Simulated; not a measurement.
# In2AsN: the cell at several levels of theory, part 2 of 2

The system is In2AsN, ordered on the wurtzite lattice (Cm) with 8 atoms a cell, a generated structure that needn't be the ground state.

Plane waves.

## 3. Relaxing with r2SCAN

The cell of step 2 is the starting point.

Contents of input.yaml:

```yaml
crystal:
  lattice:
    - [7.3826196975, -1.9825116163, -0.0657453969]
    - [7.3826196975, 1.9825116163, -0.0657453969]
    - [-3.2955549623, 0.0, 6.0497553827]
  atoms:
    - { symbol: "N", position: [0.0110621618, 0.0110621618, 0.6752617679] }
    - { symbol: "N", position: [0.7394001812, 0.7394001812, 0.0751582653] }
    - { symbol: In, position: [0.186516631, 0.186516631, 0.8758771562] }
    - { symbol: In, position: [0.9166522221, 0.9166522221, 0.2931128138] }
    - { symbol: As, position: [0.4866762904, 0.4866762904, 0.1624727074] }
    - { symbol: As, position: [0.2614496482, 0.2614496482, 0.5907318488] }
    - { symbol: In, position: [0.685969524, 0.685969524, 0.3223594435] }
    - { symbol: In, position: [0.4622733413, 0.4622733413, 0.755025997] }
kpoints:
  mp_grid: { grid: [6, 6, 4] }
hamiltonian:
  xc: r2scan
scf:
  occupations: { method: fermi_dirac, width: 0.02 }
relax:
  f_tol: 0.005
  cell: {}
```

Launch:

```sh
$ dft run input.yaml --threads 4 --pin off --max-ram 6451MiB --backend cpu --events-out ev --progress --plain --runs-dir out
```

Standard output:

```text
Warning: RAYON_NUM_THREADS=4 ignored (pool sized by the plan → 4); use --threads N
Engine: dft, x86_64-unknown-linux-gnu
Pseudopotentials: kind: paw
Pseudopotential: N, paw, valence charge 5, recommended cutoff 500 eV (meta_gga), N.paw
Pseudopotential: In, paw, valence charge 13, recommended cutoff 500 eV (meta_gga), In.paw
Pseudopotential: As, paw, valence charge 15, recommended cutoff 500 eV (meta_gga), As.paw
Functional definition: r2SCAN
  parameter k0 = 0.174
  parameter k1 = 0.065
  parameter a1 = 4.9479
  exchange = r2scan_x(k0 = k0, k1 = k1, a1 = a1)
  correlation = r2scan_c
Crystal: 8 atoms, lattice volume = 176.231 Å³
Basis set: ecut = 500 eV, 4459 PW (Γ), exchange–correlation on 240×240×216 points (64 copies of the dense FFT grid, shifted against one another)
Bands: 56, of which v1, the nominal top of the filled ones, is band 46 counted from 1 (45 counted from 0)
Symmetry: 2 space group operations
Space group: Cm (ITA 8), of the structure as read, at distance tolerance 5.6e-5 Å
k-points: 47 of 144 (time reversal used)
Non-local potential: N, projectors of the file, l = 0: 2, l = 1: 2, l = 2: 1
Non-local potential: In, projectors of the file, l = 0: 2, l = 1: 2, l = 2: 2, l = 3: 2
Non-local potential: As, projectors of the file, l = 0: 2, l = 1: 2, l = 2: 3, l = 3: 1
PAW form: soft (Blöchl's): semilocal exchange-correlation on the pseudo side does not see the compensation charge
PAW frozen core: N, regenerated for the run's functional (the file was generated under x = pbe(κ = 0.804, μ = 0.2195149727645171), c = pbe(β = 0.06672455060314922))
PAW frozen core: In, regenerated for the run's functional (the file was generated under x = pbe(κ = 0.804, μ = 0.2195149727645171), c = pbe(β = 0.06672455060314922))
PAW frozen core: As, regenerated for the run's functional (the file was generated under x = pbe(κ = 0.804, μ = 0.2195149727645171), c = pbe(β = 0.06672455060314922))
PAW one-centre angular grid: N, 302 points (default); XC on 160 Gauss nodes
PAW one-centre angular grid: In, 590 points (default); XC on 289 of its mesh's 2783 points in the sphere
PAW one-centre angular grid: As, 590 points (default); XC on 160 Gauss nodes
Initial density: superposition of atomic densities (neutral atoms: chi_scale 0, normalization atom), corrected by the library's trained network
Initial wavefunctions: pseudopotential atomic-orbital guess
Functional: x = r2scan, c = r2scan; τ floored in thin density (d = 2e-4 eV/Å³)
SCF iter   1: F=—  HF=-32946.161220 eV  |F-HF|=—  |Δ(HF+E_count)|=         —  Δρ=8.20e-3  dr2=1.22e-1  dr2_τ=8.73e-2  ethr=1.77e-3  ⟨swp⟩=6.3  Hψ=10946  notcnv=0  defer=10
preconditioner: auto → Resta (q_TF=auto, 2.448 Å⁻¹)  ε∞=3.6  [insulator: Δε(μ)=0.082 eV  Ē_g=14.831 eV  σ=0.020 eV  W_gap=0.69  n_scr=38 (ndim 8)  ℏωp=23.7 eV  f_vac=0.049  D(μ)=0.72/eV (n_scr^D=0)  ε∞_Penn≈3.6]
SCF iter   2: F=—  HF=-32946.197751 eV  |F-HF|=—  |Δ(HF+E_count)|=   3.65e-2  Δρ=4.05e-3  dr2=2.86e-2  dr2_τ=1.55e-3  ethr=1.32e-4  ⟨swp⟩=3.0  Hψ=5706  notcnv=0  defer=207
preconditioner: auto → LDOS  [metal: Δε(μ)=0.023 eV  Ē_g=14.779 eV  σ=0.020 eV  W_gap=0.26  n_scr=38 (ndim 8)  ℏωp=23.7 eV  f_vac=0.049  D(μ)=1.31/eV (n_scr^D=6)  β→1.0]
SCF iter   3: F=—  HF=-32946.199338 eV  |F-HF|=—  |Δ(HF+E_count)|=   1.59e-3  Δρ=3.12e-3  dr2=2.11e-2  dr2_τ=2.49e-3  ethr=3.11e-5  ⟨swp⟩=3.0  Hψ=5056  notcnv=0  defer=207
SCF iter   4: F=—  HF=-32946.195022 eV  |F-HF|=—  |Δ(HF+E_count)|=   4.32e-3  Δρ=4.36e-4  dr2=4.01e-4  dr2_τ=5.38e-5  ethr=2.29e-5  ⟨swp⟩=2.0  Hψ=3489  notcnv=0  defer=207
SCF iter   5: F=—  HF=-32946.194961 eV  |F-HF|=—  |Δ(HF+E_count)|=   6.08e-5  Δρ=1.22e-4  dr2=2.65e-5  dr2_τ=1.72e-6  ethr=4.36e-7  ⟨swp⟩=2.0  Hψ=4589  notcnv=0  defer=207
SCF iter   6: F=—  HF=-32946.194977 eV  |F-HF|=—  |Δ(HF+E_count)|=   1.56e-5  Δρ=4.57e-5  dr2=4.59e-6  dr2_τ=2.48e-7  ethr=2.88e-8  ⟨swp⟩=2.0  Hψ=4096  notcnv=0  defer=207
SCF iter   7: F=—  HF=-32946.194978 eV  |F-HF|=—  |Δ(HF+E_count)|=   1.30e-6  Δρ=1.83e-5  dr2=8.38e-7  dr2_τ=6.26e-8  ethr=4.98e-9  ⟨swp⟩=2.2  Hψ=3897  notcnv=0  defer=207
SCF iter   8: F=-32946.194978 eV  HF=-32946.194978 eV  |F-HF|=2.16e-8  |Δ(HF+E_count)|=   1.10e-7  Δρ=4.92e-6  dr2=4.42e-8  dr2_τ=2.63e-9  ethr=1.09e-10  ⟨swp⟩=3.0  Hψ=9665  notcnv=0
SCF 1 converged in 8 iterations: F = -32946.194978 eV  dr2 = 4.42e-8
relax step   1: F+E_penalty+E_count = -32946.19497840 eV  Δ(F+E_penalty+E_count) = +0.000e0 eV  max|allowed force component| = 1.017e-1 eV/Å  Δτ_max = 0.0000 Å  P = -2.751 GPa  Ω = 176.231 Å³  (8 SCF iters, dr2 threshold 1.00e-7 eV, accepted)
Crystal: 8 atoms, lattice volume = 167.351 Å³
Basis set: ecut = 500 eV, 4243 PW (Γ), exchange–correlation on 240×240×216 points (64 copies of the dense FFT grid, shifted against one another)
Initial density: handed on by an earlier stage of this run
Initial wavefunctions: those handed on with the density
iter 1 solved again at ethr=2.11e-5 eV; its pass at ethr=3.10e-3 eV (dr2=1.94e-2 eV) is discarded
SCF iter   1: F=—  HF=-32946.058767 eV  |F-HF|=—  |Δ(HF+E_count)|=         —  Δρ=2.87e-3  dr2=1.85e-2  dr2_τ=8.80e-2  ethr=2.11e-5  ⟨swp⟩=3.5  Hψ=11758  notcnv=0
preconditioner: auto → Resta (q_TF=auto, 2.469 Å⁻¹)  ε∞=3.6  [insulator: Δε(μ)=0.065 eV  Ē_g=15.022 eV  σ=0.020 eV  W_gap=0.58  n_scr=38 (ndim 8)  ℏωp=24.4 eV  f_vac=0.033  D(μ)=0.72/eV (n_scr^D=0)  ε∞_Penn≈3.6]
SCF iter   2: F=—  HF=-32946.236369 eV  |F-HF|=—  |Δ(HF+E_count)|=   1.78e-1  Δρ=2.02e-3  dr2=1.07e-2  dr2_τ=1.17e-4  ethr=2.01e-5  ⟨swp⟩=4.0  Hψ=5373  notcnv=0
SCF iter   3: F=—  HF=-32946.235140 eV  |F-HF|=—  |Δ(HF+E_count)|=   1.23e-3  Δρ=9.67e-4  dr2=1.53e-3  dr2_τ=2.08e-4  ethr=1.16e-5  ⟨swp⟩=2.2  Hψ=3766  notcnv=0
SCF iter   4: F=—  HF=-32946.235436 eV  |F-HF|=—  |Δ(HF+E_count)|=   2.96e-4  Δρ=8.22e-4  dr2=1.67e-3  dr2_τ=1.50e-4  ethr=1.66e-6  ⟨swp⟩=2.5  Hψ=5171  notcnv=0
SCF iter   5: F=—  HF=-32946.235145 eV  |F-HF|=—  |Δ(HF+E_count)|=   2.91e-4  Δρ=1.31e-4  dr2=2.95e-5  dr2_τ=2.43e-6  ethr=1.66e-6  ⟨swp⟩=2.0  Hψ=3330  notcnv=0
SCF iter   6: F=—  HF=-32946.235169 eV  |F-HF|=—  |Δ(HF+E_count)|=   2.40e-5  Δρ=4.76e-5  dr2=6.05e-6  dr2_τ=1.25e-7  ethr=3.21e-8  ⟨swp⟩=2.0  Hψ=4795  notcnv=0
SCF iter   7: F=—  HF=-32946.235167 eV  |F-HF|=—  |Δ(HF+E_count)|=   1.74e-6  Δρ=3.33e-5  dr2=2.40e-6  dr2_τ=8.82e-8  ethr=6.57e-9  ⟨swp⟩=2.0  Hψ=4795  notcnv=0
SCF iter   8: F=-32946.235167 eV  HF=-32946.235167 eV  |F-HF|=1.11e-7  |Δ(HF+E_count)|=   8.45e-8  Δρ=9.91e-6  dr2=2.14e-7  dr2_τ=1.70e-8  ethr=8.70e-10  ⟨swp⟩=3.0  Hψ=8800  notcnv=0
SCF 2 converged in 8 iterations: F = -32946.235167 eV  dr2 = 2.14e-7
relax step   2: F+E_penalty+E_count = -32946.23516687 eV  Δ(F+E_penalty+E_count) = -4.019e-2 eV  max|allowed force component| = 1.523e-1 eV/Å  Δτ_max = 0.0159 Å  P = +1.519 GPa  Ω = 167.351 Å³  energy of the carried Pulay correction = +1.374e-3 eV  (8 SCF iters, dr2 threshold 8.00e-7 eV, accepted)
Crystal: 8 atoms, lattice volume = 170.342 Å³
Basis set: ecut = 500 eV, 4337 PW (Γ), exchange–correlation on 240×240×216 points (64 copies of the dense FFT grid, shifted against one another)
iter 1 solved again at ethr=5.32e-6 eV; its pass at ethr=3.10e-3 eV (dr2=4.89e-3 eV) is discarded
SCF iter   1: F=—  HF=-32946.221963 eV  |F-HF|=—  |Δ(HF+E_count)|=         —  Δρ=1.57e-3  dr2=4.97e-3  dr2_τ=2.02e-2  ethr=5.32e-6  ⟨swp⟩=2.6  Hψ=13192  notcnv=0
automatic band count: iteration 1 solves 53 bands in place of 56: the levels show a gap, and the empty bands left out lie too high to hold charge; the band table lists the bands solved (type scf.n_extra_bands for more)
preconditioner: auto → LDOS  [metal: Δε(μ)=0.035 eV  Ē_g=14.169 eV  σ=0.020 eV  W_gap=0.38  n_scr=38 (ndim 8)  ℏωp=24.1 eV  f_vac=0.046  D(μ)=0.94/eV (n_scr^D=2)  β→1.0]
SCF iter   2: F=—  HF=-32946.252968 eV  |F-HF|=—  |Δ(HF+E_count)|=   3.10e-2  Δρ=1.91e-3  dr2=8.81e-3  dr2_τ=5.90e-4  ethr=5.32e-6  ⟨swp⟩=7.0  Hψ=7723  notcnv=0  defer=203
automatic band count: iteration 2 solves 56 bands in place of 53: the levels no longer show a gap clear of their residuals, so the SCF keeps every band
SCF iter   3: F=—  HF=-32946.250446 eV  |F-HF|=—  |Δ(HF+E_count)|=   2.52e-3  Δρ=4.84e-4  dr2=5.29e-4  dr2_τ=8.63e-6  ethr=5.32e-6  ⟨swp⟩=2.0  Hψ=5009  notcnv=0  defer=208
SCF iter   4: F=—  HF=-32946.250447 eV  |F-HF|=—  |Δ(HF+E_count)|=   1.06e-6  Δρ=3.37e-4  dr2=2.40e-4  dr2_τ=2.39e-5  ethr=5.75e-7  ⟨swp⟩=2.0  Hψ=4118  notcnv=0  defer=208
SCF iter   5: F=—  HF=-32946.250407 eV  |F-HF|=—  |Δ(HF+E_count)|=   4.02e-5  Δρ=9.92e-5  dr2=2.88e-5  dr2_τ=2.72e-6  ethr=2.61e-7  ⟨swp⟩=2.0  Hψ=3359  notcnv=0  defer=208
SCF iter   6: F=—  HF=-32946.250401 eV  |F-HF|=—  |Δ(HF+E_count)|=   5.55e-6  Δρ=2.63e-5  dr2=1.34e-6  dr2_τ=1.13e-7  ethr=3.13e-8  ⟨swp⟩=2.3  Hψ=3272  notcnv=0  defer=208
SCF iter   7: F=-32946.250401 eV  HF=-32946.250401 eV  |F-HF|=4.04e-8  |Δ(HF+E_count)|=   5.75e-8  Δρ=9.30e-6  dr2=1.62e-7  dr2_τ=1.34e-8  ethr=8.70e-10  ⟨swp⟩=4.5  Hψ=7876  notcnv=0
SCF 3 converged in 7 iterations: F = -32946.250401 eV  dr2 = 1.62e-7
relax step   3: F+E_penalty+E_count = -32946.25040122 eV  Δ(F+E_penalty+E_count) = -1.523e-2 eV  max|allowed force component| = 2.114e-2 eV/Å  Δτ_max = 0.0130 Å  P = -0.089 GPa  Ω = 170.342 Å³  energy of the carried Pulay correction = +9.032e-4 eV  (7 SCF iters, dr2 threshold 8.00e-7 eV, accepted)
Crystal: 8 atoms, lattice volume = 170.178 Å³
Basis set: ecut = 500 eV, 4329 PW (Γ), exchange–correlation on 240×240×216 points (64 copies of the dense FFT grid, shifted against one another)
iter 1 solved again at ethr=2.11e-7 eV; its pass at ethr=3.10e-3 eV (dr2=1.94e-4 eV) is discarded
SCF iter   1: F=—  HF=-32946.249781 eV  |F-HF|=—  |Δ(HF+E_count)|=         —  Δρ=3.69e-4  dr2=1.99e-4  dr2_τ=1.28e-3  ethr=2.11e-7  ⟨swp⟩=3.1  Hψ=10150  notcnv=0
preconditioner: auto → Kerker (q_TF=auto, 2.462 Å⁻¹)  [metal: Δε(μ)=0.046 eV  Ē_g=14.930 eV  σ=0.020 eV  W_gap=0.46  n_scr=38 (ndim 8)  ℏωp=24.2 eV  f_vac=0.043  D(μ)=0.84/eV (n_scr^D=0)]
SCF iter   2: F=—  HF=-32946.250605 eV  |F-HF|=—  |Δ(HF+E_count)|=   8.24e-4  Δρ=1.75e-4  dr2=3.71e-5  dr2_τ=2.52e-6  ethr=2.11e-7  ⟨swp⟩=2.0  Hψ=4390  notcnv=0
SCF iter   3: F=—  HF=-32946.250607 eV  |F-HF|=—  |Δ(HF+E_count)|=   2.30e-6  Δρ=8.31e-5  dr2=1.27e-5  dr2_τ=2.81e-7  ethr=4.04e-8  ⟨swp⟩=1.0  Hψ=2668  notcnv=0
SCF iter   4: F=—  HF=-32946.250621 eV  |F-HF|=—  |Δ(HF+E_count)|=   1.40e-5  Δρ=3.10e-5  dr2=2.50e-6  dr2_τ=2.36e-7  ethr=1.38e-8  ⟨swp⟩=2.3  Hψ=3674  notcnv=0
SCF iter   5: F=—  HF=-32946.250621 eV  |F-HF|=—  |Δ(HF+E_count)|=   1.24e-7  Δρ=1.16e-5  dr2=6.39e-7  dr2_τ=1.36e-8  ethr=2.71e-9  ⟨swp⟩=2.1  Hψ=4363  notcnv=0
SCF iter   6: F=—  HF=-32946.250621 eV  |F-HF|=—  |Δ(HF+E_count)|=   1.40e-8  Δρ=3.54e-6  dr2=5.42e-8  dr2_τ=1.03e-9  ethr=6.95e-10  ⟨swp⟩=2.0  Hψ=4156  notcnv=0
SCF iter   7: F=-32946.250621 eV  HF=-32946.250621 eV  |F-HF|=1.21e-8  |Δ(HF+E_count)|=   3.05e-9  Δρ=2.28e-6  dr2=1.67e-8  dr2_τ=8.62e-10  ethr=3.18e-11  ⟨swp⟩=4.2  Hψ=7855  notcnv=0
SCF 4 converged in 7 iterations: F = -32946.250621 eV  dr2 = 1.67e-8
relax step   4: F+E_penalty+E_count = -32946.25062126 eV  Δ(F+E_penalty+E_count) = -2.200e-4 eV  max|allowed force component| = 1.032e-2 eV/Å  Δτ_max = 0.0050 Å  P = -0.015 GPa  Ω = 170.178 Å³  energy of the carried Pulay correction = +9.289e-4 eV  (7 SCF iters, dr2 threshold 2.92e-8 eV, accepted)
Crystal: 8 atoms, lattice volume = 170.143 Å³
Basis set: ecut = 500 eV, 4325 PW (Γ), exchange–correlation on 240×240×216 points (64 copies of the dense FFT grid, shifted against one another)
iter 1 solved again at ethr=4.69e-8 eV; its pass at ethr=3.10e-3 eV (dr2=4.32e-5 eV) is discarded
SCF iter   1: F=—  HF=-32946.250460 eV  |F-HF|=—  |Δ(HF+E_count)|=         —  Δρ=1.76e-4  dr2=4.10e-5  dr2_τ=3.10e-4  ethr=4.69e-8  ⟨swp⟩=2.9  Hψ=10342  notcnv=0
preconditioner: auto → Resta (q_TF=auto, 2.463 Å⁻¹)  ε∞=3.6  [insulator: Δε(μ)=0.053 eV  Ē_g=14.930 eV  σ=0.020 eV  W_gap=0.51  n_scr=38 (ndim 8)  ℏωp=24.2 eV  f_vac=0.043  D(μ)=0.78/eV (n_scr^D=0)  ε∞_Penn≈3.6]
SCF iter   2: F=—  HF=-32946.250636 eV  |F-HF|=—  |Δ(HF+E_count)|=   1.76e-4  Δρ=9.78e-5  dr2=1.38e-5  dr2_τ=5.65e-7  ethr=4.45e-8  ⟨swp⟩=2.0  Hψ=4326  notcnv=0
SCF iter   3: F=—  HF=-32946.250633 eV  |F-HF|=—  |Δ(HF+E_count)|=   2.82e-6  Δρ=4.87e-5  dr2=3.66e-6  dr2_τ=2.01e-7  ethr=1.50e-8  ⟨swp⟩=2.0  Hψ=2855  notcnv=0
SCF iter   4: F=—  HF=-32946.250644 eV  |F-HF|=—  |Δ(HF+E_count)|=   1.05e-5  Δρ=3.68e-5  dr2=2.98e-6  dr2_τ=3.71e-7  ethr=3.98e-9  ⟨swp⟩=2.0  Hψ=4326  notcnv=0
SCF iter   5: F=—  HF=-32946.250643 eV  |F-HF|=—  |Δ(HF+E_count)|=   4.32e-7  Δρ=5.23e-6  dr2=3.92e-8  dr2_τ=2.76e-9  ethr=3.24e-9  ⟨swp⟩=2.0  Hψ=3424  notcnv=0
SCF iter   6: F=—  HF=-32946.250643 eV  |F-HF|=—  |Δ(HF+E_count)|=   3.36e-8  Δρ=3.16e-6  dr2=2.00e-8  dr2_τ=2.39e-9  ethr=4.26e-11  ⟨swp⟩=2.0  Hψ=4703  notcnv=0
SCF iter   7: F=-32946.250643 eV  HF=-32946.250643 eV  |F-HF|=3.93e-10  |Δ(HF+E_count)|=  3.78e-10  Δρ=9.99e-7  dr2=1.84e-9  dr2_τ=2.25e-10  ethr=7.24e-12  ⟨swp⟩=3.0  Hψ=9744  notcnv=0
SCF 5 converged in 7 iterations: F = -32946.250643 eV  dr2 = 1.84e-9
relax step   5: F+E_penalty+E_count = -32946.25064331 eV  Δ(F+E_penalty+E_count) = -2.205e-5 eV  max|allowed force component| = 3.797e-3 eV/Å  Δτ_max = 0.0029 Å  P = -0.005 GPa  Ω = 170.143 Å³  energy of the carried Pulay correction = +9.343e-4 eV  (7 SCF iters, dr2 threshold 6.66e-9 eV, accepted)
Basis set: ecut = 500 eV, 4325 PW (Γ), exchange–correlation on 240×240×200 points (64 copies of the dense FFT grid, shifted against one another)
Initial wavefunctions: pseudopotential atomic-orbital guess (no wavefunctions were taken with the density)
iter 1 solved again at ethr=2.32e-8 eV; its pass at ethr=3.10e-3 eV (dr2=2.13e-5 eV) is discarded
SCF iter   1: F=—  HF=-32946.249780 eV  |F-HF|=—  |Δ(HF+E_count)|=         —  Δρ=3.87e-5  dr2=2.75e-7  dr2_τ=1.20e-6  ethr=2.32e-8  ⟨swp⟩=3.1  Hψ=17686  notcnv=0
preconditioner: auto → Resta (q_TF=auto, 2.463 Å⁻¹)  ε∞=3.6  [insulator: Δε(μ)=0.054 eV  Ē_g=14.930 eV  σ=0.020 eV  W_gap=0.51  n_scr=38 (ndim 8)  ℏωp=24.2 eV  f_vac=0.043  D(μ)=0.77/eV (n_scr^D=0)  ε∞_Penn≈3.6]
SCF iter   2: F=—  HF=-32946.249791 eV  |F-HF|=—  |Δ(HF+E_count)|=   1.18e-5  Δρ=2.01e-5  dr2=7.79e-8  dr2_τ=6.53e-8  ethr=2.99e-10  ⟨swp⟩=2.0  Hψ=4741  notcnv=0
SCF iter   3: F=—  HF=-32946.249792 eV  |F-HF|=—  |Δ(HF+E_count)|=   2.67e-7  Δρ=3.44e-6  dr2=1.58e-8  dr2_τ=2.44e-9  ethr=8.47e-11  ⟨swp⟩=2.0  Hψ=4325  notcnv=0
SCF iter   4: F=—  HF=-32946.249792 eV  |F-HF|=—  |Δ(HF+E_count)|=   2.54e-9  Δρ=1.16e-6  dr2=1.11e-9  dr2_τ=4.33e-10  ethr=1.71e-11  ⟨swp⟩=2.0  Hψ=4288  notcnv=0
SCF iter   5: F=-32946.249792 eV  HF=-32946.249792 eV  |F-HF|=1.46e-11  |Δ(HF+E_count)|=  5.46e-10  Δρ=2.28e-7  dr2=4.32e-11  dr2_τ=4.54e-12  ethr=1.00e-12  ⟨swp⟩=3.1  Hψ=11133  notcnv=0
SCF 6 converged in 5 iterations: F = -32946.249792 eV  dr2 = 4.32e-11
relax step   6: F+E_penalty+E_count = -32946.24979175 eV  Δ(F+E_penalty+E_count) = +8.516e-4 eV  max|allowed force component| = 3.805e-3 eV/Å  Δτ_max = 0.0000 Å  P = -0.008 GPa  Ω = 170.143 Å³  stress off target by 2.57e-2 GPa  SCF on the basis re-selected at this cell (its energy is not comparable with the rows above)  (5 SCF iters)
basis re-selected at this cell: Δ(F+E_penalty+E_count) = +8.516e-4 eV, ΔP = -0.003 GPa vs the last step (what re-selecting the basis moved, of the pressure what is left beyond the Pulay correction that the steps carried, after the strain that the cell walked since its last selection, with what the two solves' SCF thresholds leave and, on support functions, any second-order correction that the steps lacked; it is no measure of the basis error at this ecutwfc). The dense FFT grid was sized anew with the basis: this SCF ran on 60×60×50 points, the steps before it on 60×60×54, so part of this shift can come from that change (see relax.cell in the input reference). This SCF's stress stands 2.57e-2 GPa from its target on what of the cell is left free (relax.cell.stress_tol is 5.00e-2 GPa) and its largest allowed force component is 3.81e-3 eV/Å (relax.f_tol is 5.00e-3 eV/Å): within both
SCF converged after 5 iterations
Free energy (F): -32946.249792 eV
Harris-Foulkes:  -32946.249792 eV  (|F-HF|=1.46e-11)
Internal energy: -32946.248682 eV  (E = F + TS)
E sigma→0 (E₀):  -32946.249237 eV
Entropy (-TS):   -0.001110 eV (-0.139 meV/atom)
Fermi energy:    8.865038 eV
--- Per-component energies (eV) ---
  E_band       = -673.929740
  E_kinetic    = 1436.059069
  E_local      = -8955.722344  (includes V_loc(G=0)·N_el)
  E_nonlocal   = 225.647373
  E_hartree    = 4096.090725
  E_xc         = -1067.879121
  E_vxc        = -759.348131  (∫ρ·V_xc dr)
  E_paw        = -20697.340788  (= ΣΔE_a)
  E_vpaw       = -860.259381  (= ΣTr[D̂ρ^β])
  E_aug_tail   = 0.000054  (compensation charges beyond the density's cutoff)
  E_vtau       = 47.511807  (kinetic-family band-sum trace: ∫τ·v_τ [+ j·A + Jᵃ·Aᵃ] dr)
  E_ewald      = -7983.991888
  E_core_change = 0.888239  (= ΣΔE_core)
  E_smearing   = -0.001110  (= −TS)
  E_closure    = 0.000000  (closes the sum)
  Σ components = -32946.249792   (vs F -32946.249792, Δ=0.00e0)
--- Forces (eV/Å), atoms counted from 1 ---
  atom   1  N     -0.00303933    -0.00000000     0.00009402
  atom   2  N     -0.00083433     0.00000000     0.00380502
  atom   3  In    -0.00223838     0.00000000    -0.00003492
  atom   4  In    -0.00289788     0.00000000     0.00024450
  atom   5  As     0.00304549    -0.00000000    -0.00218247
  atom   6  As     0.00080272     0.00000000    -0.00103864
  atom   7  In     0.00357764    -0.00000000    -0.00161391
  atom   8  In     0.00158895     0.00000000     0.00072563
  max |Σ_I F_I| component: 4.87e-6 eV/Å
--- Stress (GPa, compression-positive) ---
       -0.008428       0.000000      -0.019089
        0.000000      -0.011613       0.000000
       -0.019088       0.000000      -0.004499
  P = ⅓ Tr σ = -0.0082 GPa (-0.082 kbar)
--- Relaxed structure (5 steps of the walk, 5 accepted, 1 SCFs on fresh bases) ---
  F+E_penalty+E_count = -32946.24979175 eV   max|allowed force component| = 3.805e-3 eV/Å   (the final SCF, on the basis selected at the relaxed cell)
  cell:  # Å, volume = 170.1429 Å³
    - [7.279817320717919, -1.9666248800057677, -0.045402393623907106]
    - [7.279817320717919, 1.9666248800057677, -0.04540239362390712]
    - [-3.233773235702988, -1.9419995400309273e-17, 5.962295498651629]
  atoms:
    - { symbol: N, position: [0.011164984229830976, 0.011164984229830976, 0.6760928797731796] }
    - { symbol: N, position: [0.7385690174673539, 0.7385690174673539, 0.07220991805603134] }
    - { symbol: In, position: [0.18663627314818798, 0.18663627314818798, 0.8744270796909572] }
    - { symbol: In, position: [0.9159191468944846, 0.9159191468944846, 0.29316089408756] }
    - { symbol: As, position: [0.48669020504211824, 0.48669020504211824, 0.1651321806403983] }
    - { symbol: As, position: [0.2619793432476657, 0.2619793432476657, 0.5890709794769952] }
    - { symbol: In, position: [0.6857647769285715, 0.6857647769285715, 0.3226659364171522] }
    - { symbol: In, position: [0.46327625304178643, 0.46327625304178643, 0.7572401317577258] }
```

It took 4.6 min on 4 threads of Intel Xeon at 2.50GHz (Skylake/Cascade Lake), shared host; peak memory 1.5 GiB.

Step by step:

```csv
step,energy change (meV/atom),largest force (eV/Å),pressure (GPa),volume (Å³/atom)
1,0.0,0.1017,-2.75,22.029
2,-5.0,0.1523,1.52,20.919
3,-6.9,0.0211,-0.09,21.293
4,-7.0,0.0103,-0.02,21.272
5,-7.0,0.0038,0.00,21.268
6,-6.9,0.0038,-0.01,21.268
```

Step 6 solves the same cell on a plane-wave basis chosen anew, so the energy can jump there without a move.

The table lists every geometry solved, with passes on a fresh basis, whose energies don't compare exactly with the rows above.

```
                        before    after   change
                a (Å)   14.493   14.336  -1.08 %
                b (Å)    3.965    3.933  -0.80 %
                c (Å)    6.889    6.783  -1.54 %
                β (°)  117.088  117.161  +0.06 %
     volume (Å³/atom)   22.029   21.268  -3.45 %
shortest distance (Å)    2.198    2.176  -0.96 %
          space group       Cm       Cm     same
```

## 4. The cells side by side

What follows sums up all 2 parts.

| level | a (Å) | b (Å) | c (Å) | β (°) | volume (Å³/atom) | space group | SCF geometries |
| --- | --- | --- | --- | --- | --- | --- | --- |
| PBE | 14.493 | 3.965 | 6.889 | 117.088 | 22.029 | Cm | 12 |
| r2SCAN | 14.336 | 3.933 | 6.783 | 117.161 | 21.268 | Cm | 6 |

In words: From the start to the first minimum the volume moved by +18.3 %. r2SCAN gives the smallest cell and PBE the largest; they differ by 3.6 % in volume, a mean of 1.2 % in length.
